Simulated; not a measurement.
# Al3Pd5: the cost of one run

Program: an electronic-structure code. Level of theory: DFT PBE, scalar-relativistic, plane waves, PAW. These are calculated values, not measurements.

## 1. Starting point

It takes space group Pbam (No. 55, orthorhombic). Conventional cell: a = 5.378 Å, b = 10.519 Å, c = 4.044 Å, α = 90.00°, β = 90.00°, γ = 90.00°. Al (site symmetry 2/m) has 8 Pd at 2.50 to 2.69 Å as nearest neighbours. Al (site symmetry m) has 10 Pd at 2.59 to 2.84 Å as nearest neighbours. Pd (site symmetry m) is surrounded by 6 Al at 2.52 to 2.84 Å and 7 Pd at 2.86 to 3.00 Å. Pd (site symmetry 2/m) is surrounded by 6 Al at 2.66 to 2.69 Å and 6 Pd at 2.86 Å. Pd (site symmetry m) is surrounded by 5 Al at 2.50 to 2.79 Å and 7 Pd at 2.71 to 2.89 Å.

Coordinates:

```cif
data_structure
_symmetry_space_group_name_H-M 'P 1'
_symmetry_Int_Tables_number 1
_cell_length_a 5.3783
_cell_length_b 10.5193
_cell_length_c 4.0435
_cell_angle_alpha 90.000
_cell_angle_beta 90.000
_cell_angle_gamma 90.000
_cell_volume 228.77
loop_
_atom_site_label
_atom_site_type_symbol
_atom_site_fract_x
_atom_site_fract_y
_atom_site_fract_z
_atom_site_occupancy
Al1 Al 0.00000 0.00000 0.00000 1
Al2 Al 0.50000 0.50000 0.00000 1
Al3 Al 0.16398 0.35812 0.50000 1
Al4 Al 0.83602 0.64188 0.50000 1
Al5 Al 0.66398 0.14188 0.50000 1
Al6 Al 0.33602 0.85812 0.50000 1
Pd1 Pd 0.18720 0.10601 0.50000 1
Pd2 Pd 0.81280 0.89399 0.50000 1
Pd3 Pd 0.68720 0.39399 0.50000 1
Pd4 Pd 0.31280 0.60601 0.50000 1
Pd5 Pd 0.00000 0.50000 0.00000 1
Pd6 Pd 0.50000 0.00000 0.00000 1
Pd7 Pd 0.90542 0.23263 0.00000 1
Pd8 Pd 0.09458 0.76737 0.00000 1
Pd9 Pd 0.40542 0.26737 0.00000 1
Pd10 Pd 0.59458 0.73263 0.00000 1
```

(A quick probe on a coarse mesh, which set the mesh and smearing, is not shown.)

## 3. Rough relaxation on the coarse mesh

Input file input.yaml:

```yaml
crystal:
  lattice:
    - [5.37832577, 0.0, 0.0]
    - [0.0, 10.51932544, 0.0]
    - [0.0, 0.0, 4.0435376]
  atoms:
    - { symbol: Al, position: [0.0, 0.0, 0.0] }
    - { symbol: Al, position: [0.5, 0.5, 0.0] }
    - { symbol: Al, position: [0.16398209, 0.35812401, 0.5] }
    - { symbol: Al, position: [0.83601791, 0.64187599, 0.5] }
    - { symbol: Al, position: [0.66398209, 0.14187599, 0.5] }
    - { symbol: Al, position: [0.33601791, 0.85812401, 0.5] }
    - { symbol: Pd, position: [0.18720419, 0.10601385, 0.5] }
    - { symbol: Pd, position: [0.81279581, 0.89398615, 0.5] }
    - { symbol: Pd, position: [0.68720419, 0.39398615, 0.5] }
    - { symbol: Pd, position: [0.31279581, 0.60601385, 0.5] }
    - { symbol: Pd, position: [0.0, 0.5, 0.0] }
    - { symbol: Pd, position: [0.5, 0.0, 0.0] }
    - { symbol: Pd, position: [0.90541832, 0.23262623, 0.0] }
    - { symbol: Pd, position: [0.09458168, 0.76737377, 0.0] }
    - { symbol: Pd, position: [0.40541832, 0.26737377, 0.0] }
    - { symbol: Pd, position: [0.59458168, 0.73262623, 0.0] }
basis:
  ecutwfc: 420
kpoints:
  mp_grid: { grid: [4, 2, 4] }
hamiltonian:
  xc: pbe
scf:
  occupations: { method: gaussian, width: 0.1 }
  lower_state_search: "off"
output:
  forces: true
  stress: true
  eigenvalues: true
relax:
  adjacent_minimum: "off"
  f_tol: 0.04
  max_steps: 70
  cell: { stress_tol: 0.4 }
```

Command:

```bash
dft run input.yaml --threads 4 --pin off --max-ram 10240MiB --backend cpu --events-out ev --progress --plain --runs-dir out
```

Q: Estimate wall time and peak memory on 4 threads of Intel Xeon 6975P-C (Granite Rapids), shared host.

About 19 s, with a peak of 1.1 GiB.
